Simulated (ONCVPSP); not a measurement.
# An ONCV potential for Lr, from input to tests

Task: generate the file, and judge it by its errors in other configurations, its logarithmic derivatives, its ghosts and its cutoff.

Method: ONCVPSP 4.0.1, LDA (Perdew-Wang 92), scalar-relativistic.

**1. The atom and the settings**

Typed settings, in words:

```json
{
 "element": "lawrencium (Lr, Z = 103)",
 "type": "optimised norm-conserving Vanderbilt (ONCV)",
 "frozen core": "[Xe] 4f14 5d10",
 "valence charge": "25",
 "reference configuration": "5f14 6s2 6p6 7s2 7p1",
 "partial waves": "6s+7s: rc 1.90 bohr, ncon 4, nbas 9, qcut 5.1 1/bohr, 2 projectors; 6p+7p: rc 2.50 bohr, ncon 4, nbas 7, qcut 6.5 1/bohr, 2 projectors; d scattering state at 0.2 Ha: rc 2.60 bohr, ncon 5, nbas 9, qcut 4 1/bohr, 2 projectors, debl 0.7 Ha; 5f: rc 1.25 bohr, ncon 3, nbas 8, qcut 12.2 1/bohr, 2 projectors, debl 2.4 Ha",
 "local potential": "polynomial inside 0.85 bohr (lpopt 5, dvloc0 2 Ha)",
 "core correction": "Teter function, fcfact 2.5, rcfact 1.4"
}
```

The outer shells as boxes (Hund's rule for the drawing; the calculation is spin-unpolarised):

```
[Xe] core
4f [↑↓][↑↓][↑↓][↑↓][↑↓][↑↓][↑↓]
5d [↑↓][↑↓][↑↓][↑↓][↑↓]
5f [↑↓][↑↓][↑↓][↑↓][↑↓][↑↓][↑↓]
6s [↑↓]
6p [↑↓][↑↓][↑↓]
7s [↑↓]
7p [↑ ][  ][  ]
```

An earlier all-electron run gives the scale for the radii.

All-electron outer shells of the reference configuration (LDA (PZ), scalar-relativistic, ld1.x):

```csv
shell,level (eV),outermost node (bohr),outermost maximum (bohr)
5d,-160.58,0.36,0.64
6s,-73.99,0.62,1.07
6p,-32.61,0.72,1.32
5f,-14.47,0.35,0.76
7s,-6.82,1.40,2.79
6d,-3.21,0.86,2.02
7p,-1.99,1.84,4.22
```

**2. The generation run**

Input file Lr.dat:

```
# ATOM AND REFERENCE CONFIGURATION
# atsym  z   nc   nv     iexc    psfile
  Lr 103.00   13    5  -001012      upf
#
#   n    l    f
    1    0    2.00
    2    0    2.00
    2    1    6.00
    3    0    2.00
    3    1    6.00
    3    2   10.00
    4    0    2.00
    4    1    6.00
    4    2   10.00
    4    3   14.00
    5    0    2.00
    5    1    6.00
    5    2   10.00
    5    3   14.00
    6    0    2.00
    6    1    6.00
    7    0    2.00
    7    1    1.00
#
# PSEUDOPOTENTIAL AND OPTIMIZATION
# lmax
    3
#
#   l,   rc,      ep,       ncon, nbas, qcut
    0    1.90    0.00    4    9    5.10
    1    2.50    0.00    4    7    6.50
    2    2.60    0.20    5    9    4.00
    3    1.25    0.00    3    8   12.20
#
# LOCAL POTENTIAL
# lloc, lpopt,  rc(5),   dvloc0
    4    5    0.85    2.00
#
# VANDERBILT-KLEINMAN-BYLANDER PROJECTORs
# l, nproj, debl
    0    2    0.30
    1    2    2.90
    2    2    0.70
    3    2    2.40
#
# MODEL CORE CHARGE
# icmod, fcfact, rcfact
    3    2.50    1.40
#
# LOG DERIVATIVE ANALYSIS
# epsh1, epsh2, depsh
   -4.00    5.00    0.02
#
# OUTPUT GRID
# rlmax, drl
    6.00    0.01
#
# TEST CONFIGURATIONS
# ncnf
    4
# nvcnf
#   n    l    f
    5
    5    3   14.00
    6    0    2.00
    6    1    6.00
    7    0    2.00
    7    1    0.00
#
    5
    5    3   14.00
    6    0    2.00
    6    1    6.00
    7    0    1.00
    7    1    0.00
#
    5
    5    3   14.00
    6    0    2.00
    6    1    6.00
    7    0    0.00
    7    1    0.00
#
    5
    5    3   14.00
    6    0    2.00
    6    1    6.00
    7    0    1.00
    7    1    2.00
#
```

The run is started by

```
$ oncvpsp.x < Lr.dat > Lr.out
```

What the program wrote to Lr.out (without the consistency checks and plot data):

```text
ONCVPSP  (Optimized Norm-Conservinng Vanderbilt PSeudopotential)
scalar-relativistic version 4.0.1

#   n    l    f        energy (Ha)
    1    0    2.00    -5.6682509E+03
    2    0    2.00    -1.1091501E+03
    2    1    6.00    -8.7553739E+02
    3    0    2.00    -2.8973591E+02
    3    1    6.00    -2.2660520E+02
    3    2   10.00    -1.8189082E+02
    4    0    2.00    -7.8502376E+01
    4    1    6.00    -5.8025450E+01
    4    2   10.00    -4.0995586E+01
    4    3   14.00    -2.4095729E+01
    5    0    2.00    -1.8469342E+01
    5    1    6.00    -1.1826851E+01
    5    2   10.00    -5.9012329E+00
    5    3   14.00    -5.3188129E-01
    6    0    2.00    -2.7194674E+00
    6    1    6.00    -1.1987953E+00
    7    0    2.00    -2.5024592E-01
    7    1    1.00    -7.3131657E-02

Reference configufation results
  iterations    36
  all-electron total energy (Ha)   -3.75311470D+04

Begin loop to  construct optimized pseudo wave functions
and semi-local pseudopoentials for all angular momenta

Calculating optimized projector #   1

 for l=   0

    Fraction of norm inside rc  0.959466
    Optimizing pswf for qcut=   5.10 a_B^-1,  ecut=  13.03 Ha
    Residual kinetic energy error=  2.35D-04 Ha

    Energy error per electron        Cutoff
         Ha          eV             Ha
         0.01000     0.27211        7.05
         0.00100     0.02721       10.96
         0.00010     0.00272       27.51
         0.00001     0.00027       66.49

Calculating optimized projector #   2

 for l=   0

    Fraction of norm inside rc  0.074947
    Optimizing pswf for qcut=   5.10 a_B^-1,  ecut=  13.03 Ha
    Residual kinetic energy error=  2.53D-04 Ha

    Energy error per electron        Cutoff
         Ha          eV             Ha
         0.01000     0.27211        4.16
         0.00100     0.02721       10.89
         0.00010     0.00272       19.11
         0.00001     0.00027       72.24

Calculating optimized projector #   1

 for l=   1

    Fraction of norm inside rc  0.956366
    Optimizing pswf for qcut=   6.50 a_B^-1,  ecut=  21.13 Ha
    Residual kinetic energy error=  2.58D-08 Ha

    Energy error per electron        Cutoff
         Ha          eV             Ha
         0.01000     0.27211        5.92
         0.00100     0.02721        7.61
         0.00010     0.00272        9.11
         0.00001     0.00027       13.13

Calculating optimized projector #   2

 for l=   1

    Fraction of norm inside rc  0.042917
    Optimizing pswf for qcut=   6.50 a_B^-1,  ecut=  21.13 Ha
    Residual kinetic energy error=  9.93D-09 Ha

    Energy error per electron        Cutoff
         Ha          eV             Ha
         0.01000     0.27211        3.83
         0.00100     0.02721        5.75
         0.00010     0.00272        7.61
         0.00001     0.00027       14.04

WARNING wellstate: moderately localized bound state found for n= 6 l=  2
WARNING scattering state with energy  0.05000000
WARNING will be used for the first projector

   Wellstate for l =  2  n =  7
     eigenvalue =   0.0500
     asymptotic potential =   0.5500
     half-point radius = 20.1293

   Wellstate for l =  2  n =  7
     eigenvalue =   0.7500
     asymptotic potential =   1.2500
     half-point radius =  4.1615

Calculating optimized projector #   1

 for l=   2

    Fraction of norm inside rc  0.065205
    Optimizing pswf for qcut=   4.01 a_B^-1,  ecut=   8.03 Ha
    Residual kinetic energy error=  4.90D-05 Ha

    Energy error per electron        Cutoff
         Ha          eV             Ha
         0.01000     0.27211        3.49
         0.00100     0.02721        5.67
         0.00010     0.00272        7.48
         0.00001     0.00027       13.57

Calculating optimized projector #   2

 for l=   2

    Fraction of norm inside rc  0.255797
    Optimizing pswf for qcut=   4.01 a_B^-1,  ecut=   8.03 Ha
    Residual kinetic energy error=  1.01D-03 Ha

    Energy error per electron        Cutoff
         Ha          eV             Ha
         0.01000     0.27211        6.08
         0.00100     0.02721        8.02
         0.00010     0.00272       12.57
         0.00001     0.00027       22.80

   Wellstate for l =  3  n =  6
     eigenvalue =   1.8681
     asymptotic potential =   2.3681
     half-point radius =  2.3625

Calculating optimized projector #   1

 for l=   3

    Fraction of norm inside rc  0.776588
    Optimizing pswf for qcut=  12.21 a_B^-1,  ecut=  74.52 Ha
    Residual kinetic energy error=  3.45D-05 Ha

    Energy error per electron        Cutoff
         Ha          eV             Ha
         0.01000     0.27211       56.10
         0.00100     0.02721       64.30
         0.00010     0.00272       70.92
         0.00001     0.00027      176.32

Calculating optimized projector #   2

 for l=   3

    Fraction of norm inside rc  0.109855
    Optimizing pswf for qcut=  12.21 a_B^-1,  ecut=  74.52 Ha
    Residual kinetic energy error=  3.70D-05 Ha

    Energy error per electron        Cutoff
         Ha          eV             Ha
         0.01000     0.27211       54.17
         0.00100     0.02721       63.88
         0.00010     0.00272       71.36
         0.00001     0.00027       96.42

Construct Vanderbilt / Kleinmman-Bylander projectors

B matrix Hermiticity error, ll=   0
   1   2    3.6989E-04

  Orthonormal projector coefficients  2.5749E+01  2.0950E+00

B matrix Hermiticity error, ll=   1
   1   2    7.6949E-05

  Orthonormal projector coefficients  1.5743E+01  7.5657E-01

B matrix Hermiticity error, ll=   2
   1   2   -2.3848E-05

  Orthonormal projector coefficients  1.0131E+01  8.2137E-01

B matrix Hermiticity error, ll=   3
   1   2    7.9147E-04

  Orthonormal projector coefficients -1.3407E+01 -3.5980E+00

Model core correction analysis
  based on d2Exc/dn_idn_j

d2excae - all-electron derivatives

   -1.570402D-02   -1.397234D-02   -9.962342D-03   -1.763043D-03
   -5.375490D-04
   -1.397226D-02   -1.967486D-02   -1.586347D-02   -1.726091D-03
   -6.417515D-04
   -9.962236D-03   -1.586341D-02   -1.852188D-02   -4.743622D-03
   -1.082285D-03
   -1.762903D-03   -1.726044D-03   -4.743114D-03   -2.287299D-02
   -1.450243D-02
   -5.375324D-04   -6.417573D-04   -1.082249D-03   -1.449817D-02
   -2.305817D-02

d2excps - pseudofunction derivatives with no core correction

   -2.701010D-02   -2.227585D-02   -1.467527D-02   -2.381780D-03
   -7.908593D-04
   -2.227585D-02   -2.379434D-02   -1.670884D-02   -2.255275D-03
   -6.945812D-04
   -1.467524D-02   -1.670883D-02   -1.855343D-02   -4.854359D-03
   -1.103943D-03
   -2.381655D-03   -2.255332D-03   -4.853849D-03   -2.293735D-02
   -1.451015D-02
   -7.908483D-04   -6.945896D-04   -1.103906D-03   -1.450589D-02
   -2.305968D-02

rms 2nd derivative error    3.633397E-03

rmatch, rhocmatch    0.7948   37.0049

Teter function model core charge with specified parameters

d2excps - pseudofunction derivatives with core correction

   -2.086495D-02   -1.755687D-02   -1.267775D-02   -1.993672D-03
   -6.763364D-04
   -1.755686D-02   -1.787740D-02   -1.490372D-02   -1.726856D-03
   -5.931313D-04
   -1.267768D-02   -1.490364D-02   -1.759394D-02   -4.730438D-03
   -1.054267D-03
   -1.993534D-03   -1.726805D-03   -4.729927D-03   -2.288534D-02
   -1.450260D-02
   -6.763214D-04   -5.931341D-04   -1.054229D-03   -1.449834D-02
   -2.305698D-02

rms 2nd derivative error    1.710747E-03

Pseudoatom total energy -229.490709

Diagnostic tests using Vanderbilt-Kleinman-Bylander pseudopotentials
  1 or more projectors used as specified by nproj input data

   l    rcore       rmatch      e in        delta e   norm test  slope test

   0   1.9036420   1.9614407  -2.7194674   0.0000026   1.0002368   1.0002254
   0   1.9036420   1.9614407  -0.2502459   0.0000033   1.0000403   1.0000333

   1   2.5066424   2.5827495  -1.1987953   0.0000007   1.0001431   1.0001412
   1   2.5066424   2.5827495  -0.0731317   0.0000010   1.0000224   1.0000184

   2   2.6138355   2.6931972   0.0500000  -0.0000068   1.0000570   1.0000570
   2   2.6138355   2.6931972   0.7500000   0.0000166   1.0001087   1.0001087

   3   1.2523526   1.2903767  -0.5318813  -0.0001305   1.0002960   1.0002061
   3   1.2523526   1.2903767   1.8681187  -0.0000060   1.0009006   1.0009006

 Testing for bound ghosts
   n   l    E NL Schr. Eq   E Basis Diag.   E Cutoff

       0                      -15.724780     96.93  WARNING - GHOST(-)
   1   0       -2.719465       -2.719463     96.93
   2   0       -0.250243       -0.221873     96.93

       1                       -7.912519     35.76  WARNING - GHOST(-)
   2   1       -1.198795       -1.198774     35.76
   3   1       -0.073131       -0.040123     35.76

   3   2       -0.118002       -0.115610     65.11

   4   3       -0.532012       -0.530298    248.08

 Testing for highly-localized positive-energy ghosts
       l    <radius>/rc     E Basis Diag.   E Cutoff

       2        0.193791        0.381288     65.11  WARNING - GHOST(+)

Test configuration 0

   n   l     f        eae           eps        diff
   1   0  2.0000-5668.25087794
   2   0  2.0000-1109.15009337
   2   1  6.0000 -875.53738980
   3   0  2.0000 -289.73591431
   3   1  6.0000 -226.60520281
   3   2 10.0000 -181.89082078
   4   0  2.0000  -78.50237565
   4   1  6.0000  -58.02544982
   4   2 10.0000  -40.99558582
   4   3 14.0000  -24.09572936
   5   0  2.0000  -18.46934217
   5   1  6.0000  -11.82685136
   5   2 10.0000   -5.90123289
   5   3 14.0000   -0.53188129   -0.53201183   -1.31D-04
   6   0  2.0000   -2.71946738   -2.71946475    2.63D-06
   6   1  6.0000   -1.19879533   -1.19879462    7.08D-07
   7   0  2.0000   -0.25024592   -0.25024264    3.28D-06
   7   1  1.0000   -0.07313166   -0.07313069    9.64D-07

    Total energies and differences
      AE_ref= -3.75311470D+04  AE_tst= -3.75311470D+04  dif=  0.00D+00
      PS_ref= -2.29490709D+02  PS_tst= -2.29490709D+02  dif=  3.07D-12
      PSP excitation error= -3.07D-12

Test configuration 1

   n   l     f        eae           eps        diff
   1   0  2.0000-5668.45178487
   2   0  2.0000-1109.35071197
   2   1  6.0000 -875.73802998
   3   0  2.0000 -289.93625062
   3   1  6.0000 -226.80553615
   3   2 10.0000 -182.09115767
   4   0  2.0000  -78.70266935
   4   1  6.0000  -58.22574259
   4   2 10.0000  -41.19587366
   4   3 14.0000  -24.29599700
   5   0  2.0000  -18.66958099
   5   1  6.0000  -12.02710870
   5   2 10.0000   -6.10152189
   5   3 14.0000   -0.73205619   -0.73227382   -2.18D-04
   6   0  2.0000   -2.91967281   -2.91966360    9.21D-06
   6   1  6.0000   -1.39858243   -1.39868331   -1.01D-04
   7   0  2.0000   -0.43268774   -0.43267234    1.54D-05

    Total energies and differences
      AE_ref= -3.75311470D+04  AE_tst= -3.75310007D+04  dif=  1.46D-01
      PS_ref= -2.29490709D+02  PS_tst= -2.29344306D+02  dif=  1.46D-01
      PSP excitation error= -9.75D-05

Test configuration 2

   n   l     f        eae           eps        diff
   1   0  2.0000-5668.76902056
   2   0  2.0000-1109.66664551
   2   1  6.0000 -876.05394392
   3   0  2.0000 -290.25113151
   3   1  6.0000 -227.12039521
   3   2 10.0000 -182.40604168
   4   0  2.0000  -79.01761187
   4   1  6.0000  -58.54069542
   4   2 10.0000  -41.51081071
   4   3 14.0000  -24.61083070
   5   0  2.0000  -18.98440882
   5   1  6.0000  -12.34205419
   5   2 10.0000   -6.41665268
   5   3 14.0000   -1.04664889   -1.04719864   -5.50D-04
   6   0  2.0000   -3.23509708   -3.23519259   -9.55D-05
   6   1  6.0000   -1.71042821   -1.71026023    1.68D-04
   7   0  1.0000   -0.68551996   -0.68552202   -2.06D-06

    Total energies and differences
      AE_ref= -3.75311470D+04  AE_tst= -3.75304433D+04  dif=  7.04D-01
      PS_ref= -2.29490709D+02  PS_tst= -2.28786609D+02  dif=  7.04D-01
      PSP excitation error= -4.31D-04

Test configuration 3

psatom: WARNING lschvkbb convergence error n,l,iter=   3   1   5
ea(ii),et,emin,emax -8.631677E-02 -9.494844E-02 -9.494844E-02 -9.494844E-02
run_config: WARNING for fully non-local PS atom, stg. 1
 WARNING no output for configuration 4

Test configuration 4

   n   l     f        eae           eps        diff
   1   0  2.0000-5668.32065939
   2   0  2.0000-1109.21936422
   2   1  6.0000 -875.60661724
   3   0  2.0000 -289.80483677
   3   1  6.0000 -226.67411485
   3   2 10.0000 -181.95974516
   4   0  2.0000  -78.57141978
   4   1  6.0000  -58.09450635
   4   2 10.0000  -41.06463954
   4   3 14.0000  -24.16473581
   5   0  2.0000  -18.53842284
   5   1  6.0000  -11.89600696
   5   2 10.0000   -5.97050223
   5   3 14.0000   -0.60100837   -0.60128041   -2.72D-04
   6   0  2.0000   -2.78923516   -2.78931382   -7.87D-05
   6   1  6.0000   -1.26670914   -1.26639432    3.15D-04
   7   0  1.0000   -0.29010658   -0.29014738   -4.08D-05
   7   1  2.0000   -0.09687077   -0.09686250    8.27D-06

    Total energies and differences
      AE_ref= -3.75311470D+04  AE_tst= -3.75309618D+04  dif=  1.85D-01
      PS_ref= -2.29490709D+02  PS_tst= -2.29305367D+02  dif=  1.85D-01
      PSP excitation error= -1.27D-04
```

Run time: 10 s. Hardware: 1 thread, shared host.

The projector energies used in the d channel were 0.050, 0.750 Ha; the program set a typed value aside.

Partial waves on a coarse radial grid (AE all-electron, PS pseudo):

```
r (bohr)    5f AE   5f PS
   0.130  -0.4485  0.0070
   0.260  -0.4431  0.0923
   0.390   0.2153  0.3467
   0.520   0.7696  0.7242
   0.650   1.0370  1.0460
   0.780   1.0926  1.1685
   0.910   1.0355  1.1023
   1.040   0.9309  0.9557
   1.170   0.8138  0.8155
   1.300   0.7008  0.7006
   1.430   0.5986  0.5984
   1.560   0.5092  0.5091
   1.690   0.4324  0.4323
   1.820   0.3670  0.3669
   1.950   0.3116  0.3115
   2.080   0.2648  0.2647
   2.210   0.2253  0.2252
   2.340   0.1919  0.1918
   2.470   0.1637  0.1637
   2.600   0.1399  0.1398
   2.730   0.1197  0.1196
   2.860   0.1025  0.1025
   2.990   0.0879  0.0879
   3.120   0.0755  0.0755
   3.250   0.0649  0.0649
   3.380   0.0559  0.0559
```

Densities times 4π (e/bohr³); a dash where the program caps the true core:

```
r (bohr)  pseudo valence  true core  model core
   0.130            4.19          –        88.6
   0.390           16.38          –       62.45
   0.650           42.59      92.04       30.24
   0.910           26.68      16.13       9.443
   1.170            11.5       2.16       1.642
   1.430           5.381     0.2775      0.1015
   1.690           2.495    0.03613   0.0001227
   1.950           1.167    0.00481    0.001397
   2.210          0.5811  0.0006541   2.536e-06
   2.470          0.3229  9.067e-05   8.484e-05
   2.730           0.202  1.277e-05   2.498e-06
   2.990          0.1385  1.805e-06   9.195e-06
   3.250          0.1004  2.586e-07   1.034e-06
```

**3. The configuration tests of the same run**

1 test gave no usable energy difference (5f14 6s2 6p6 7s0 7p0).

Excitation and ionisation energies from 5f14 6s2 6p6 7s2 7p1, with the error of the potential.

```csv
valence configuration,charge,ΔE all-electron (eV),error AE − PS (meV)
5f14 6s2 6p6 7s2 7p0,+1,3.981,-2.7
5f14 6s2 6p6 7s1 7p0,+2,19.148,-12
5f14 6s2 6p6 7s1 7p2,0,5.040,-3.5
```

**4. Scattering by logarithmic derivatives**

Taken from the files of the generation run. The phase is arctan(r·R′/R) of the radial function R, unwrapped, with energies in Ha. A pole is an energy at which the radial function vanishes at the test radius. The pseudo phase is shifted by a multiple of π to meet the all-electron one at the reference energy. Levels narrower than the energy grid can be missing from the poles. The last column is the largest difference on the grid between −0.5 and +0.5 Ha.

```tsv
channel	radius (bohr)	reference (Ha)	poles AE	poles PS	window around the reference with phases within 0.05 rad (Ha)	largest difference near zero (rad)
s	1.93	-0.25	-2.42	-2.42, 4.26	below 4.3	0.001
p	2.54	-0.07	-1.04, 2.93	-1.04, 2.88	below 4.3	0.000
d	2.65	0.05	0.48, 4.22	0.48, 4.20	the whole range	0.000
f	1.27	-0.53	0.88	0.88	the whole range	0.000
```

Phases (rad) along the scan:

```
E (Ha)    s AE    s PS    p AE    p PS
 -3.98   1.186   1.186   1.391   1.391
 -3.50   0.978   0.977   1.373   1.373
 -3.02  -0.503  -0.504   1.347   1.347
 -2.54  -1.507  -1.507   1.308   1.308
 -2.06  -1.683  -1.683   1.230   1.230
 -1.58  -1.779  -1.779   0.899   0.899
 -1.10  -1.867  -1.867  -1.509  -1.509
 -0.62  -1.982  -1.982  -1.793  -1.793
 -0.14  -2.175  -2.175  -2.006  -2.006
  0.34  -2.583  -2.584  -2.576  -2.576
  0.82  -3.378  -3.385  -3.914  -3.916
  1.30  -4.019  -4.029  -4.398  -4.399
  1.78  -4.306  -4.316  -4.557  -4.559
  2.26  -4.449  -4.460  -4.639  -4.641
  2.74  -4.532  -4.546  -4.694  -4.697
  3.22  -4.588  -4.606  -4.739  -4.746
  3.70  -4.630  -4.655  -4.786  -4.800
  4.18  -4.662  -4.703  -4.846  -4.883
  4.66  -4.690  -4.768  -4.952  -5.104
```

**5. Convergence and ghost test**

Read off the output, the cutoffs (Ha) at which the residual kinetic energy of the hardest occupied pseudo-wave falls to 1 and 0.1 mHa per electron: 64 Ha and 71 Ha.

The program's own ghost test: GHOST(-) flagged for s at -427.9 eV, p at -215.3 eV; GHOST(+) flagged for d at 10.4 eV.

Cutoff (Ha) at which the first wave of each channel reaches a given error (Ha per electron):

```
  error     s     p     d      f
1.0e-02   7.0   5.9   3.5   56.1
3.2e-03   9.4   6.8   4.7   60.6
1.0e-03  11.0   7.6   5.7   64.3
3.2e-04  12.6   8.4   6.6   67.8
1.0e-04  27.5   9.1   7.5   70.9
3.2e-05  59.4   9.9   8.9   77.0
1.0e-05  66.5  13.1  13.6  176.3
```

**6. What came out**

| quantity | value |
| --- | --- |
| cutoffs for 1 and 0.1 mHa per electron, occupied waves | 64 Ha and 71 Ha |
| bound ghosts | s at -427.89 eV, p at -215.31 eV |
| GHOST(+) flags | d at 10 eV |
| largest test error (AE − PS) | -12 meV, for 5f14 6s2 6p6 7s1 7p0 (1 test unsolved) |
| largest phase difference near zero energy, channels read | 0.001 rad |
| rms error of d²Exc/dn², without and with the model core | 3.63 and 1.71 mHa |
| projector energies reset by the program | d: 0.050, 0.750 Ha |

What this shows: A bound ghost (s, p) makes it unfit for use: electrons can fall into a state that the atom doesn't have. The worst unpolarised test, 5f14 6s2 6p6 7s1 7p0, is off by 12 meV on 19.1 eV; by total energies transferability rates as good where solved. Atomic tests can pass in spite of a ghost, since they solve only for the levels asked. Of the tests 1 gave no usable energy difference, which is a warning in itself. The potential is hard: the looser tolerance needs 64 Ha. At the looser tolerance the 5f wave is the slowest; 6s needs 11 Ha. Near zero energy the phases of the channels with partial waves agree within 0.001 rad. The program also flags highly localised states, GHOST(+) (d). These are tests on the free atom; a crystal test is still owed.
